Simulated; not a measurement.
# Pd2Pt: a trial structure relaxed

Aim: relax Pd2Pt from this start, fluorite type (Fm-3m, No. 225), and see where it ends.

Method: DFT PBE, scalar-relativistic, plane waves, PAW.

### 1 Starting point

The structure is cubic, space group Fm-3m (No. 225). The conventional cell has a = 5.552 Å, b = 5.552 Å, c = 5.552 Å, α = 90.00°, β = 90.00°, γ = 90.00°. Around Pd (site symmetry -43m) lie 4 Pt at 2.40 Å. Pt (site symmetry m-3m) has 8 Pd at 2.40 Å as nearest neighbours.

Coordinates:

```
Pd Pt
1.0
     0.00000    2.77600    2.77600
     2.77600    0.00000    2.77600
     2.77600    2.77600    0.00000
Pd Pt
2 1
Direct
  0.25000 0.25000 0.25000
  0.75000 0.75000 0.75000
  0.00000 0.00000 0.00000
```

This is candidate A: fluorite type (Fm-3m, No. 225).

### 2 Quick check of gap, pressure and forces (candidate A)

input.yaml

```yaml
crystal:
  lattice:
    - [0.0, 2.7759974588, 2.7759974588]
    - [2.7759974588, 0.0, 2.7759974588]
    - [2.7759974588, 2.7759974588, 0.0]
  atoms:
    - { symbol: Pd, position: [0.25, 0.25, 0.25] }
    - { symbol: Pd, position: [0.75, 0.75, 0.75] }
    - { symbol: Pt, position: [0.0, 0.0, 0.0] }
basis:
  ecutwfc: 420
kpoints:
  mp_grid: { grid: [6, 6, 6] }
hamiltonian:
  xc: pbe
scf:
  occupations: { method: gaussian, width: 0.1 }
  lower_state_search: "off"
output:
  forces: true
  stress: true
  eigenvalues: true
```

Run with:

```
$ dft run input.yaml --threads 1 --pin off --max-ram 2560MiB --backend cpu --events-out ev --progress --plain --runs-dir out
```

Log, shortened:

```text
Warning: RAYON_NUM_THREADS=1 ignored (pool sized by the plan → 1); use --threads N
[...]
Pseudopotentials: kind: paw
Pseudopotential: Pd, paw, valence charge 18, recommended cutoff 420 eV (normal), Pd.paw
Pseudopotential: Pt, paw, valence charge 18, recommended cutoff 420 eV (normal), Pt.paw
Functional definition: PBE
[...]
Crystal: 3 atoms, lattice volume = 42.785 Å³
Basis set: ecut = 420 eV, 869 PW (Γ), exchange–correlation on 54×54×54 points (8 copies of the dense FFT grid, shifted against one another)
Bands: 33, of which v1, the nominal top of the filled ones, is band 27 counted from 1 (26 counted from 0)
Symmetry: 48 space group operations
Space group: Fm-3m (ITA 225), of the structure as read, at distance tolerance 3.5e-5 Å
[...]
SCF iter   7: F=-26465.150666 eV  HF=-26465.150666 eV  |F-HF|=1.42e-9  |Δ(HF+E_count)|=   1.78e-7  Δρ=1.48e-6  dr2=3.01e-10  ethr=1.34e-10  ⟨swp⟩=2.9  Hψ=1913  notcnv=0
[...]
SCF converged after 7 iterations
Free energy (F): -26465.150666 eV
[...]
E sigma→0 (E₀):  -26465.140763 eV
Entropy (-TS):   -0.019806 eV (-6.602 meV/atom)
Fermi energy:    22.549370 eV
[...]
--- Forces (eV/Å), atoms counted from 1 ---
  atom   1  Pd    -0.00000000     0.00000000    -0.00000000
  atom   2  Pd     0.00000000    -0.00000000     0.00000000
  atom   3  Pt     0.00000000    -0.00000000     0.00000000
[...]
--- Stress (GPa, compression-positive) ---
       76.199441       0.000000       0.000000
        0.000000      76.199441       0.000000
        0.000000      -0.000000      76.199441
  P = ⅓ Tr σ = 76.1994 GPa (761.994 kbar)
--- Band table (eV; the first three rows and the last of 16) ---
[...]
```

Run time: 2 s. Hardware: 1 thread of Arm Neoverse V1, shared host; peak memory 0.29 GiB.

The probe gives pressure 76.2 GPa, largest force 0.00 eV/Å, gap on this mesh none (metal). With stress or forces this large, a rough relaxation on a coarse mesh goes ahead of the careful one.

(Continued in part 2 of 4.)
